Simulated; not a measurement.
**A series on the perovskite structure: LiMoO3, NaMoO3, RbMoO3, CsMoO3: table of relaxed lattice constants and trends, by script**

Aim: a table of relaxed lattice constants and trends, for a series on the perovskite structure: LiMoO3, NaMoO3, RbMoO3, CsMoO3, run from a script.

Computed with the Python package of the program. Level of theory: DFT r2SCAN, plane waves, PAW.

**1. The system**

LiMoO3 Pm-3m: Symmetry: Pm-3m, No. 221, cubic system. The conventional cell has a = 3.610 Å, b = 3.610 Å, c = 3.610 Å, α = 90.00°, β = 90.00°, γ = 90.00°. Around Li (site symmetry m-3m) lie 12 O at 2.55 Å. Around Mo (site symmetry m-3m) lie 6 O at 1.80 Å. Around O (site symmetry 4/mmm) lie 2 Mo at 1.80 Å and 4 Li at 2.55 Å.

NaMoO3 Pm-3m: It takes space group Pm-3m (No. 221, cubic). Conventional cell: a = 3.950 Å, b = 3.950 Å, c = 3.950 Å, α = 90.00°, β = 90.00°, γ = 90.00°. Na (site symmetry m-3m) has 12 O at 2.79 Å as nearest neighbours. Around Mo (site symmetry m-3m) lie 6 O at 1.97 to 1.98 Å. O (site symmetry 4/mmm) is surrounded by 2 Mo at 1.98 Å and 4 Na at 2.79 Å.

RbMoO3 Pm-3m: Symmetry: Pm-3m, No. 221, cubic system. The conventional cell has a = 4.380 Å, b = 4.380 Å, c = 4.380 Å, α = 90.00°, β = 90.00°, γ = 90.00°. Rb (site symmetry m-3m) has 12 O at 3.10 Å as nearest neighbours. Mo (site symmetry m-3m) has 6 O at 2.19 Å as nearest neighbours. O (site symmetry 4/mmm) has 2 Mo at 2.19 Å and 4 Rb at 3.10 Å as nearest neighbours.

CsMoO3 Pm-3m: It takes space group Pm-3m (No. 221, cubic). Conventional cell: a = 4.560 Å, b = 4.560 Å, c = 4.560 Å, α = 90.00°, β = 90.00°, γ = 90.00°. Cs (site symmetry m-3m) has 12 O at 3.22 Å as nearest neighbours. Around Mo (site symmetry m-3m) lie 6 O at 2.28 Å. Around O (site symmetry 4/mmm) lie 2 Mo at 2.28 Å and 4 Cs at 3.22 Å.

The script holds or builds the structure itself.

**2. Script**

series_limoo3.py

```python
'''Element substitution on the perovskite prototype.'''

import dft as az
import matplotlib.pyplot as plt
import numpy as np
import pandas as pd


def perovskite(first, second, third, a):
    return (
        az.Lattice.cubic(a)
        .space_group(221)
        .atom(first, (0, 0, 0))
        .atom(second, (0.5, 0.5, 0.5))
        .atom(third, (0.5, 0.5, 0))
    )


def run_phase(name, crystal):
    calc = (
        crystal.calculation()
        .functional('r2scan')
        .basis(17 * az.Ha)
        .accuracy('low')
        .kpoints(spacing=0.3)
        .occupations('fermi_dirac', width=0.1)
        .spin('collinear')
        .stress()
        .band_table()
    )
    calc = calc.relax(force_tolerance=0.01, cell=True)
    return calc.run(threads=1, pin='off')


def volume_per_atom(outcome):
    return abs(np.linalg.det(outcome.lattice.cell_ang)) / len(outcome.lattice.sites)


def main() -> None:
    # rough a for each member; the cell is relaxed
    phases = {}
    phases['LiMoO3'] = perovskite('Li', 'Mo', 'O', 3.61).moments(Mo=1.0)
    phases['NaMoO3'] = perovskite('Na', 'Mo', 'O', 3.95).moments(Mo=1.0)
    phases['RbMoO3'] = perovskite('Rb', 'Mo', 'O', 4.38).moments(Mo=1.0)
    phases['CsMoO3'] = perovskite('Cs', 'Mo', 'O', 4.56).moments(Mo=1.0)

    done = {}
    for name, crystal in phases.items():
        done[name] = run_phase(name, crystal)
        print(f'{name}: {done[name].report["energy_sigma0_ev"]:.4f} eV, {len(done[name].lattice.sites)} atoms')

    rows = [(name, float(np.linalg.norm(o.lattice.cell_ang[0])), volume_per_atom(o), abs(o.report['magnetization_mub'])) for name, o in done.items()]
    print(pd.DataFrame(rows, columns=['compound', 'a (A)', 'V (A^3/atom)', 'M (muB/cell)']).round(4).to_string(index=False))
    plt.figure(figsize=(4.5, 3))
    plt.bar([row[0] for row in rows], [row[2] for row in rows])
    plt.ylabel('V (A^3/atom)')
    plt.tight_layout()
    plt.savefig('series.png', dpi=100)


if __name__ == '__main__':
    main()
```

**3. What the engine is handed**

The engine receives this input (first run):

```yaml
crystal:
  lattice:
    bravais: cubic
    a: 3.61
  space_group: 221
  atoms:
    - { symbol: Li, position: [0.0, 0.0, 0.0] }
    - { symbol: Mo, position: [0.5, 0.5, 0.5] }
    - { symbol: O, position: [0.5, 0.5, 0.0] }
accuracy: low
basis:
  ecutwfc: 462.593566181796
kpoints:
  mp_grid:
    kspacing: 0.3
hamiltonian:
  xc: r2scan
magnetization:
  spin_polarized: true
  per_species:
    Mo: 1.0
scf:
  occupations:
    method: fermi_dirac
    width: 0.1
relax:
  f_tol: 0.01
  cell: {}
output:
  stress: true
  eigenvalues: true
```

**4. Running it**

The run is started by

```
python series_limoo3.py
```

Standard output:

```text
DeckWarning: basis.ecutwfc = 462.593566181796 eV is below the records' recommended 500 eV, and the density's cutoff is lower with it unless basis.ecutrho_ratio is high enough to keep the records' density cutoff: compare with a run at a higher cutoff
RunWarning: the starting moments were not kept: the SCF closed with an absolute magnetisation of 9.3e-6 μB, where they sum to 1 μB in size (1 site). That is at most 0.1 of that sum. Measured as dr2_m measures the in/out step, that magnetisation stands 2.7e-11 [...]
LiMoO3: -6881.1408 eV, 5 atoms
NaMoO3: -8165.0909 eV, 5 atoms
RbMoO3: -9954.0937 eV, 5 atoms
CsMoO3: -12360.9250 eV, 5 atoms
compound  a (A)  V (A^3/atom)  M (muB/cell)
  LiMoO3 3.8499       11.4123           0.0
  NaMoO3 3.8666       11.5615           0.0
  RbMoO3 3.9670       12.4856           0.0
  CsMoO3 4.0523       13.3086           0.0
```

(Warnings from the package without file and line, shortened, repeats left out.)

Run time: 4 min. Hardware: 1 thread of Arm Neoverse V2, shared host; peak memory 0.64 GiB.

Lines on the test bed's own set-up are left out of the output.

**5. The runs side by side**

The 4 runs, in the order started:

```csv
run,system,energy (eV/atom),final volume (Å³/atom),pressure (GPa),SCF cycles in all,CPU time (s)
1,LiMoO3 (5 atoms),-1376.2282,11.41,0.03,134,73
2,NaMoO3 (5 atoms),-1633.0182,11.56,-0.05,73,51
3,RbMoO3 (5 atoms),-1990.8187,12.49,0.01,97,49
4,CsMoO3 (5 atoms),-2472.1850,13.31,0.03,123,67
```

Energies are extrapolated to zero smearing width, as in the script. Totals carry meaning only in balanced differences at one level of theory.

**6. The relaxation of run 2, step by step**

Step by step:

| step | E - E(step 1) (eV/cell) | largest force component (eV/Å) | pressure (GPa) | volume (Å³) |
| --- | --- | --- | --- | --- |
| 1 | 0.0000 | 0.0000 | -11.85 | 61.63 |
| 2 | -0.1521 | 0.0000 | 0.31 | 57.71 |
| 3 | -0.1522 | 0.0000 | -0.04 | 57.81 |
| 4 | -0.1505 | 0.0000 | -0.05 | 57.81 |

Step 1 is the start. Step 4 repeats the geometry before it on a plane-wave basis chosen anew for that cell, so its energy need not be comparable with the rows above. The cutoff lies under the recommended one, as the log warns, so the cell and pressures carry a basis error.

|  | before | after | change |
| --- | --- | --- | --- |
| a (Å) | 3.950 | 3.867 | -2.1 % |
| b (Å) | 3.950 | 3.867 | -2.1 % |
| c (Å) | 3.950 | 3.867 | -2.1 % |
| volume (Å³/atom) | 12.33 | 11.56 | -6.2 % |
| shortest distance (Å) | 1.975 | 1.933 | -2.1 % |
| space group (0.01 Å) | Pm-3m | Pm-3m | same |

Forces and stress were held to the start's 48 operations: a distortion of lower symmetry was not tested.

**7. Path of the relaxation of run 4**

Relaxation path:

| step | energy from step 1 (eV/cell) | largest force component (eV/Å) | pressure (GPa) | volume (Å³) |
| --- | --- | --- | --- | --- |
| 1 | 0.0000 | 0.0000 | -27.17 | 94.82 |
| 2 | -2.1263 | 0.0000 | -23.07 | 81.62 |
| 3 | -3.3746 | 0.0000 | -7.84 | 69.70 |
| 4 | -3.4521 | 0.0000 | 2.17 | 65.80 |
| 5 | -3.4568 | 0.0000 | 0.00 | 66.54 |
| 6 | -3.4450 | 0.0000 | 0.03 | 66.54 |

Step 1 is the start. Step 6 repeats the geometry before it on a plane-wave basis chosen anew for that cell, so its energy need not be comparable with the rows above. The cutoff lies under the recommended one, as the log warns, so the cell and pressures carry a basis error.

|  | before | after | change |
| --- | --- | --- | --- |
| a (Å) | 4.560 | 4.052 | -11.1 % |
| b (Å) | 4.560 | 4.052 | -11.1 % |
| c (Å) | 4.560 | 4.052 | -11.1 % |
| volume (Å³/atom) | 18.96 | 13.31 | -29.8 % |
| shortest distance (Å) | 2.280 | 2.026 | -11.1 % |
| space group (0.01 Å) | Pm-3m | Pm-3m | same |

The run keeps the 48 symmetry operations of the start, so it could not have lowered the symmetry.

**8. What came out**

| quantity | value |
| --- | --- |
| runs compared | 4 |
| LiMoO3 (run 1): relaxed volume, space group | 11.41 Å³/atom, Pm-3m |
| NaMoO3 (run 2): relaxed volume, space group | 11.56 Å³/atom, Pm-3m |
| RbMoO3 (run 3): relaxed volume, space group | 12.49 Å³/atom, Pm-3m |
| CsMoO3 (run 4): relaxed volume, space group | 13.31 Å³/atom, Pm-3m |

Runs 1, 2, 3, 4: each has a cutoff under the recommended one, so what rests on them isn't a property of the system. From smallest to largest: LiMoO3 (11.41 Å³), NaMoO3 (11.56 Å³), RbMoO3 (12.49 Å³) and CsMoO3 (13.31 Å³). The largest is 17 % above the smallest. What to keep in mind:
- The cutoff lies under the one recommended for these potentials.
- The SCF didn't keep the moments it started from (some shrank, vanished or turned); what is printed is the state reached.
- For the metals among these cells the mesh is coarse, so their volumes and pressures are rough.
- r2SCAN tends to overestimate the moments of itinerant magnets.
- The cells are built on a prototype by substitution; a member may or may not take this structure in nature. The starting moments were not kept in at least one run, so it stands on a weaker or other magnetic state than the one typed. Whether this is the phase that is stable at ambient conditions was not tested.
